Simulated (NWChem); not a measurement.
|  | SMILES | formula | geometry optimised at |
|---|---|---|---|
| A | C1=CCCC=C1 | C6H8 | PBE0/def2-SVP |
| B | C(=C)=CCl | C3H3Cl | PBE0/def2-SVP |
| C | O[Si]Br | SiHOBr, singlet | PBE-D3(BJ)/def2-SVP |
| D | BrC(Br)(Br)Br | CBr4 | PBE0/def2-SVP |

### Question
Rank by dipole moment, lowest first, as NWChem gives it at B3LYP/def2-TZVP. Flexible species stand in one conformer each, which need not be the lowest.

### Answer
D (0.00 D), A (0.47 D), B (1.63 D), C (2.77 D)
